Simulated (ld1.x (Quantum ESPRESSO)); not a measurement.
# Pseudopotential generation for astatine: TM, PBEsol, part 2 of 2

Aim: build the potential from the settings below, then test how well it stands in for the atom: other configurations, scattering, ghost states and the plane-wave cutoff that it needs.

ld1.x (Quantum ESPRESSO) 7.5; PBEsol, scalar-relativistic. Earlier steps stand in the parts before.

### Step 3. Transferability test

At.test.in reads:

```
 &input
   title='At', zed=85., rel=1, dft='PBESOL', iswitch=2,
   config='[Xe] 4f14 5d10 6s2 6p5'
 /
 &test
   file_pseudo='At.UPF', nconf=8,
   configts(1)='5d10 6s2 6p5',
   configts(2)='5d10 6s2 6p4',
   configts(3)='5d10 6s2 6p3',
   configts(4)='5d10 6s2 6p2',
   configts(5)='5d10 6s1 6p6',
   configts(6)='5d10 6s2 6p5.3',
   configts(7)='5d9 6s2 6p6',
   configts(8)='5d10 6s1 6p5'
 /
```

Launch:

```bash
$ ld1.x < At.test.in > At.test.out
```

At.test.out, the pseudopotential blocks:

```text
     ---------------------- Testing the pseudopotential ----------------------

     At
     scalar relativistic calculation

     atomic number is 85.00   valence charge is 17.00
     dft =PBESOL   lsd =0 sic =0 latt =0  beta=0.20 tr2=1.0E-14
     mesh =1285 r(mesh) = 100.21809 xmin = -7.00 dx = 0.01250

     n l     nl             e AE (Ry)        e PS (Ry)    De AE-PS (Ry)
     3 2     5D   1(10.00)       -2.91043       -2.91043        0.00000
     1 0     6S   1( 2.00)       -1.42844       -1.42845        0.00001
     2 1     6P   1( 5.00)       -0.49190       -0.49188       -0.00001

     eps = 3.5E-15  iter = 12

     Etot =  -45723.986014 Ry,  -22861.993007 Ha, -622106.522073 eV
     Etotps =  -261.846826 Ry,    -130.923413 Ha,   -3562.607558 eV

     Ekin =      97.267866 Ry,      48.633933 Ha,    1323.396729 eV
     Encl =    -308.750489 Ry,    -154.375244 Ha,   -4200.764403 eV
     Ehrt =     162.223354 Ry,      81.111677 Ha,    2207.161167 eV
     Ecxc =     -96.080179 Ry,     -48.040090 Ha,   -1307.237437 eV
     (Ecc =     -68.905199 Ry,     -34.452600 Ha,    -937.502995 eV)
     Epseu=    -116.507377 Ry,     -58.253688 Ha,   -1585.163613 eV

     ---------------------- End of pseudopotential test ----------------------

     ---------------------- Testing the pseudopotential ----------------------

     At
     scalar relativistic calculation

     atomic number is 85.00   valence charge is 17.00
     dft =PBESOL   lsd =0 sic =0 latt =0  beta=0.20 tr2=1.0E-14
     mesh =1285 r(mesh) = 100.21809 xmin = -7.00 dx = 0.01250

     n l     nl             e AE (Ry)        e PS (Ry)    De AE-PS (Ry)
     3 2     5D   1(10.00)       -3.56986       -3.56727       -0.00259
     1 0     6S   1( 2.00)       -2.05400       -2.05310       -0.00090
     2 1     6P   1( 4.00)       -1.06659       -1.06614       -0.00045

     eps = 2.6E-15  iter = 11

     Etot =  -45723.212856 Ry,  -22861.606428 Ha, -622096.002716 eV
     Etotps =  -261.073499 Ry,    -130.536750 Ha,   -3552.085910 eV
     dEtot_ae =       0.773159 Ry
     dEtot_ps =       0.773327 Ry,   Delta E=      -0.000168 Ry

     Ekin =      96.976099 Ry,      48.488049 Ha,    1319.427042 eV
     Encl =    -297.510512 Ry,    -148.755256 Ha,   -4047.836721 eV
     Ehrt =     151.653880 Ry,      75.826940 Ha,    2063.356151 eV
     Ecxc =     -95.528579 Ry,     -47.764290 Ha,   -1299.732537 eV
     (Ecc =     -68.905199 Ry,     -34.452600 Ha,    -937.502995 eV)
     Epseu=    -116.664387 Ry,     -58.332193 Ha,   -1587.299846 eV

     ---------------------- End of pseudopotential test ----------------------

     ---------------------- Testing the pseudopotential ----------------------

     At
     scalar relativistic calculation

     atomic number is 85.00   valence charge is 17.00
     dft =PBESOL   lsd =0 sic =0 latt =0  beta=0.20 tr2=1.0E-14
     mesh =1285 r(mesh) = 100.21809 xmin = -7.00 dx = 0.01250

     n l     nl             e AE (Ry)        e PS (Ry)    De AE-PS (Ry)
     3 2     5D   1(10.00)       -4.31064       -4.30504       -0.00560  !
     1 0     6S   1( 2.00)       -2.74430       -2.74224       -0.00206
     2 1     6P   1( 3.00)       -1.70040       -1.69943       -0.00097

     eps = 6.6E-15  iter = 13

     Etot =  -45721.834306 Ry,  -22860.917153 Ha, -622077.246594 eV
     Etotps =  -259.694978 Ry,    -129.847489 Ha,   -3533.330170 eV
     dEtot_ae =       2.151708 Ry
     dEtot_ps =       2.151848 Ry,   Delta E=      -0.000140 Ry

     Ekin =      96.544096 Ry,      48.272048 Ha,    1313.549341 eV
     Encl =    -284.881779 Ry,    -142.440889 Ha,   -3876.014058 eV
     Ehrt =     140.489461 Ry,      70.244730 Ha,    1911.456493 eV
     Ecxc =     -94.898404 Ry,     -47.449202 Ha,   -1291.158557 eV
     (Ecc =     -68.905199 Ry,     -34.452600 Ha,    -937.502995 eV)
     Epseu=    -116.948352 Ry,     -58.474176 Ha,   -1591.163390 eV

     ---------------------- End of pseudopotential test ----------------------

     ---------------------- Testing the pseudopotential ----------------------

     At
     scalar relativistic calculation

     atomic number is 85.00   valence charge is 17.00
     dft =PBESOL   lsd =0 sic =0 latt =0  beta=0.20 tr2=1.0E-14
     mesh =1285 r(mesh) = 100.21809 xmin = -7.00 dx = 0.01250

     n l     nl             e AE (Ry)        e PS (Ry)    De AE-PS (Ry)
     3 2     5D   1(10.00)       -5.11692       -5.10884       -0.00807  !
     1 0     6S   1( 2.00)       -3.48403       -3.48102       -0.00301
     2 1     6P   1( 2.00)       -2.37958       -2.37850       -0.00108

     eps = 9.6E-15  iter = 13

     Etot =  -45719.798698 Ry,  -22859.899349 Ha, -622049.550731 eV
     Etotps =  -257.659414 Ry,    -128.829707 Ha,   -3505.634921 eV
     dEtot_ae =       4.187316 Ry
     dEtot_ps =       4.187412 Ry,   Delta E=      -0.000095 Ry

     Ekin =      95.989172 Ry,      47.994586 Ha,    1305.999219 eV
     Encl =    -271.133077 Ry,    -135.566538 Ha,   -3688.953440 eV
     Ehrt =     129.068770 Ry,      64.534385 Ha,    1756.070077 eV
     Ecxc =     -94.212963 Ry,     -47.106482 Ha,   -1281.832663 eV
     (Ecc =     -68.905199 Ry,     -34.452600 Ha,    -937.502995 eV)
     Epseu=    -117.371317 Ry,     -58.685658 Ha,   -1596.918115 eV

     ---------------------- End of pseudopotential test ----------------------

     ---------------------- Testing the pseudopotential ----------------------

     At
     scalar relativistic calculation

     atomic number is 85.00   valence charge is 17.00
     dft =PBESOL   lsd =0 sic =0 latt =0  beta=0.20 tr2=1.0E-14
     mesh =1285 r(mesh) = 100.21809 xmin = -7.00 dx = 0.01250

     n l     nl             e AE (Ry)        e PS (Ry)    De AE-PS (Ry)
     3 2     5D   1(10.00)       -3.02396       -3.02036       -0.00360
     1 0     6S   1( 1.00)       -1.49801       -1.49804        0.00003
     2 1     6P   1( 6.00)       -0.53752       -0.53711       -0.00042

     eps = 4.7E-15  iter =  8

     Etot =  -45723.037546 Ry,  -22861.518773 Ha, -622093.617496 eV
     Etotps =  -260.897959 Ry,    -130.448979 Ha,   -3549.697561 eV
     dEtot_ae =       0.948469 Ry
     dEtot_ps =       0.948867 Ry,   Delta E=      -0.000398 Ry

     Ekin =      98.121149 Ry,      49.060574 Ha,    1335.006237 eV
     Encl =    -306.757670 Ry,    -153.378835 Ha,   -4173.650717 eV
     Ehrt =     160.721841 Ry,      80.360920 Ha,    2186.732046 eV
     Ecxc =     -95.959973 Ry,     -47.979987 Ha,   -1305.601951 eV
     (Ecc =     -68.905199 Ry,     -34.452600 Ha,    -937.502995 eV)
     Epseu=    -117.023305 Ry,     -58.511653 Ha,   -1592.183177 eV

     ---------------------- End of pseudopotential test ----------------------

     ---------------------- Testing the pseudopotential ----------------------

     At
     scalar relativistic calculation

     atomic number is 85.00   valence charge is 17.00
     dft =PBESOL   lsd =0 sic =0 latt =0  beta=0.20 tr2=1.0E-14
     mesh =1285 r(mesh) = 100.21809 xmin = -7.00 dx = 0.01250

     n l     nl             e AE (Ry)        e PS (Ry)    De AE-PS (Ry)
     3 2     5D   1(10.00)       -2.73239       -2.73299        0.00060
     1 0     6S   1( 2.00)       -1.25717       -1.25736        0.00019
     2 1     6P   1( 5.30)       -0.33427       -0.33433        0.00006

     eps = 1.3E-15  iter =  9

     Etot =  -45724.109688 Ry,  -22862.054844 Ha, -622108.204732 eV
     Etotps =  -261.970563 Ry,    -130.985282 Ha,   -3564.291087 eV
     dEtot_ae =      -0.123673 Ry
     dEtot_ps =      -0.123737 Ry,   Delta E=       0.000064 Ry

     Ekin =      97.325030 Ry,      48.662515 Ha,    1324.174488 eV
     Encl =    -311.784636 Ry,    -155.892318 Ha,   -4242.046082 eV
     Ehrt =     165.197097 Ry,      82.598549 Ha,    2247.621010 eV
     Ecxc =     -96.225158 Ry,     -48.112579 Ha,   -1309.209970 eV
     (Ecc =     -68.905199 Ry,     -34.452600 Ha,    -937.502995 eV)
     Epseu=    -116.482896 Ry,     -58.241448 Ha,   -1584.830533 eV

     ---------------------- End of pseudopotential test ----------------------

     ---------------------- Testing the pseudopotential ----------------------

     At
     scalar relativistic calculation

     atomic number is 85.00   valence charge is 17.00
     dft =PBESOL   lsd =0 sic =0 latt =0  beta=0.20 tr2=1.0E-14
     mesh =1285 r(mesh) = 100.21809 xmin = -7.00 dx = 0.01250

     n l     nl             e AE (Ry)        e PS (Ry)    De AE-PS (Ry)
     3 2     5D   1( 9.00)       -3.24844       -3.26163        0.01319  !
     1 0     6S   1( 2.00)       -1.56703       -1.56088       -0.00615  !
     2 1     6P   1( 6.00)       -0.56314       -0.56094       -0.00220

     eps = 4.8E-15  iter = 23

     Etot =  -45721.435196 Ry,  -22860.717598 Ha, -622071.816418 eV
     Etotps =  -259.286486 Ry,    -129.643243 Ha,   -3527.772359 eV
     dEtot_ae =       2.550819 Ry
     dEtot_ps =       2.560340 Ry,   Delta E=      -0.009521 Ry

     Ekin =      91.996128 Ry,      45.998064 Ha,    1251.671083 eV
     Encl =    -306.434660 Ry,    -153.217330 Ha,   -4169.255943 eV
     Ehrt =     158.193820 Ry,      79.096910 Ha,    2152.336568 eV
     Ecxc =     -95.313031 Ry,     -47.656516 Ha,   -1296.799855 eV
     (Ecc =     -68.905199 Ry,     -34.452600 Ha,    -937.502995 eV)
     Epseu=    -107.728743 Ry,     -53.864371 Ha,   -1465.724213 eV

     ---------------------- End of pseudopotential test ----------------------

     ---------------------- Testing the pseudopotential ----------------------

     At
     scalar relativistic calculation

     atomic number is 85.00   valence charge is 17.00
     dft =PBESOL   lsd =0 sic =0 latt =0  beta=0.20 tr2=1.0E-14
     mesh =1285 r(mesh) = 100.21809 xmin = -7.00 dx = 0.01250

     n l     nl             e AE (Ry)        e PS (Ry)    De AE-PS (Ry)
     3 2     5D   1(10.00)       -3.68731       -3.68060       -0.00670  !
     1 0     6S   1( 1.00)       -2.12771       -2.12661       -0.00110
     2 1     6P   1( 5.00)       -1.11918       -1.11815       -0.00104

     eps = 6.0E-15  iter = 13

     Etot =  -45722.214981 Ry,  -22861.107491 Ha, -622082.425939 eV
     Etotps =  -260.075713 Ry,    -130.037856 Ha,   -3538.510335 eV
     dEtot_ae =       1.771033 Ry
     dEtot_ps =       1.771113 Ry,   Delta E=      -0.000080 Ry

     Ekin =      97.846171 Ry,      48.923085 Ha,    1331.264970 eV
     Encl =    -295.462246 Ry,    -147.731123 Ha,   -4019.968645 eV
     Ehrt =     150.123768 Ry,      75.061884 Ha,    2042.537921 eV
     Ecxc =     -95.396368 Ry,     -47.698184 Ha,   -1297.933706 eV
     (Ecc =     -68.905199 Ry,     -34.452600 Ha,    -937.502995 eV)
     Epseu=    -117.187038 Ry,     -58.593519 Ha,   -1594.410875 eV

     ---------------------- End of pseudopotential test ----------------------
```

Excitation and ionisation energies from 5d10 6s2 6p5, with the error of the potential.

```csv
valence configuration,charge,ΔE all-electron (eV),error AE − PS (meV)
5d10 6s2 6p4,+1,10.519,-2.3
5d10 6s2 6p3,+2,29.275,-1.9
5d10 6s2 6p2,+3,56.971,-1.3
5d10 6s1 6p6,0,12.905,-5.4
5d10 6s2 6p5.3,-0.3,-1.683,+0.9
5d9 6s2 6p6,0,34.706,-130
5d10 6s1 6p5,+1,24.096,-1.1
```

### Step 4. Does it scatter like the atom?

Taken from the files of the generation run. The phase is arctan(r·u′/u) with u = r·R, unwrapped, with energies in Ry. A pole is an energy at which the radial function vanishes at the test radius. The pseudo phase is shifted by a multiple of π to meet the all-electron one at the reference energy. Levels narrower than the energy grid can be missing from the poles. The last column is the largest difference on the grid between −1 and +1 Ry.

| channel | radius (bohr) | reference (Ry) | poles AE | poles PS | window around the reference with phases within 0.05 rad (Ry) | largest difference near zero (rad) |
| --- | --- | --- | --- | --- | --- | --- |
| s | 1.94 | -1.43 | 2.55 | 2.15 | below 3.7 | 0.013 |
| p | 1.94 | -0.49 | none | 4.52 | below 4.0 | 0.036 |
| d | 1.94 | -2.91 | -2.39 | -2.38 | below 0.9 | 0.053 |

Phases (rad) along the scan:

| E (Ry) | d AE | d PS | p AE | p PS |
| --- | --- | --- | --- | --- |
| -5.00 | 1.264 | 1.269 | 1.312 | 1.297 |
| -4.48 | 1.207 | 1.214 | 1.291 | 1.277 |
| -3.96 | 1.082 | 1.092 | 1.266 | 1.252 |
| -3.44 | 0.529 | 0.550 | 1.234 | 1.222 |
| -2.92 | -1.233 | -1.233 | 1.193 | 1.182 |
| -2.40 | -1.569 | -1.565 | 1.137 | 1.128 |
| -1.88 | -1.673 | -1.666 | 1.059 | 1.051 |
| -1.36 | -1.731 | -1.721 | 0.938 | 0.933 |
| -0.84 | -1.776 | -1.762 | 0.737 | 0.735 |
| -0.32 | -1.818 | -1.797 | 0.381 | 0.380 |
| 0.20 | -1.863 | -1.833 | -0.171 | -0.185 |
| 0.72 | -1.915 | -1.872 | -0.693 | -0.725 |
| 1.24 | -1.983 | -1.918 | -1.013 | -1.051 |
| 1.76 | -2.079 | -1.975 | -1.195 | -1.235 |
| 2.28 | -2.225 | -2.051 | -1.307 | -1.348 |
| 2.80 | -2.472 | -2.158 | -1.381 | -1.424 |
| 3.32 | -2.898 | -2.319 | -1.435 | -1.480 |
| 3.84 | -3.470 | -2.575 | -1.475 | -1.524 |
| 4.36 | -3.922 | -2.968 | -1.508 | -1.560 |
| 4.88 | -4.186 | -3.445 | -1.535 | -1.593 |

### Step 5. Cutoff and ghost test in a Bessel basis

This step uses the generator's waves and projectors in a separate script. Basis: spherical Bessel functions vanishing at 20 bohr, q² up to the cutoff; potential fixed at the reference.

All-electron valence levels (Ry): 6p -0.4919, 5d -2.9104, 6s -1.4284. The lowest levels of each channel (Ry) by cutoff; the last column sums, over occupied levels, occupation times the distance from the level at 400 Ry. A positive value at high cutoff is not a bound level.

| cutoff (Ry) | p #1 | p #2 | d #1 | s #1 | f #1 | Σ f·Δε (mRy) |
| --- | --- | --- | --- | --- | --- | --- |
| 8 | -1.2032 | 0.0107 | -0.2579 | -1.3477 | 0.1143 | 29200.2 |
| 15 | -3.9095 | -0.0317 | -0.8990 | -1.4007 | 0.1143 | 22470.8 |
| 30 | -45.2858 | -0.4131 | -2.4553 | -1.4228 | 0.1143 | 4956.9 |
| 45 | -62.0133 | -0.4862 | -2.8749 | -1.4259 | 0.1143 | 388.6 |
| 60 | -63.4614 | -0.4896 | -2.9094 | -1.4278 | 0.1143 | 22.9 |
| 90 | -64.4793 | -0.4905 | -2.9103 | -1.4283 | 0.1143 | 9.0 |
| 140 | -64.9940 | -0.4916 | -2.9104 | -1.4284 | 0.1143 | 1.6 |
| 160 | -65.1022 | -0.4918 | -2.9104 | -1.4284 | 0.1143 | 0.4 |
| 200 | -65.1192 | -0.4918 | -2.9104 | -1.4284 | 0.1143 | 0.2 |
| 400 | -65.1388 | -0.4919 | -2.9104 | -1.4284 | 0.1143 | 0.0 |

The sum stays within 10 mRy from 90 Ry and within 1 mRy from 160 Ry. The sum leaves out empty levels, which can need more. Ghost test: ghost state, bound below the all-electron valence or empty levels of the same l: p at -886.3 eV.

### Step 6. Summary of results

The summary covers parts 1 to 2.

| quantity | value |
| --- | --- |
| cutoffs for 10 and 1 mRy, occupied levels | 90 Ry and 160 Ry |
| bound ghosts | p at -886.26 eV |
| largest test error (AE − PS) | -130 meV, for 5d9 6s2 6p6 |
| largest phase difference near zero energy, channels read | 0.053 rad |

It has a bound ghost (p), a state that the atom doesn't have, and that rules the file out. By total energies transferability is poor: the largest error is 130 meV on 34.7 eV, for 5d9 6s2 6p6. By its cutoff, 90 Ry for the looser tolerance, it is hard. The slowest occupied level is 6p: taken alone it needs 100 Ry to come within 1 mRy, against 70 Ry for 5d. Near zero energy the largest phase difference among the channels read is 0.05 rad, in the d channel.

Run time: the calculation behind this took 1.4 s (wall time) on one thread of Arm Neoverse V2. The machine was shared, so the time is rough.
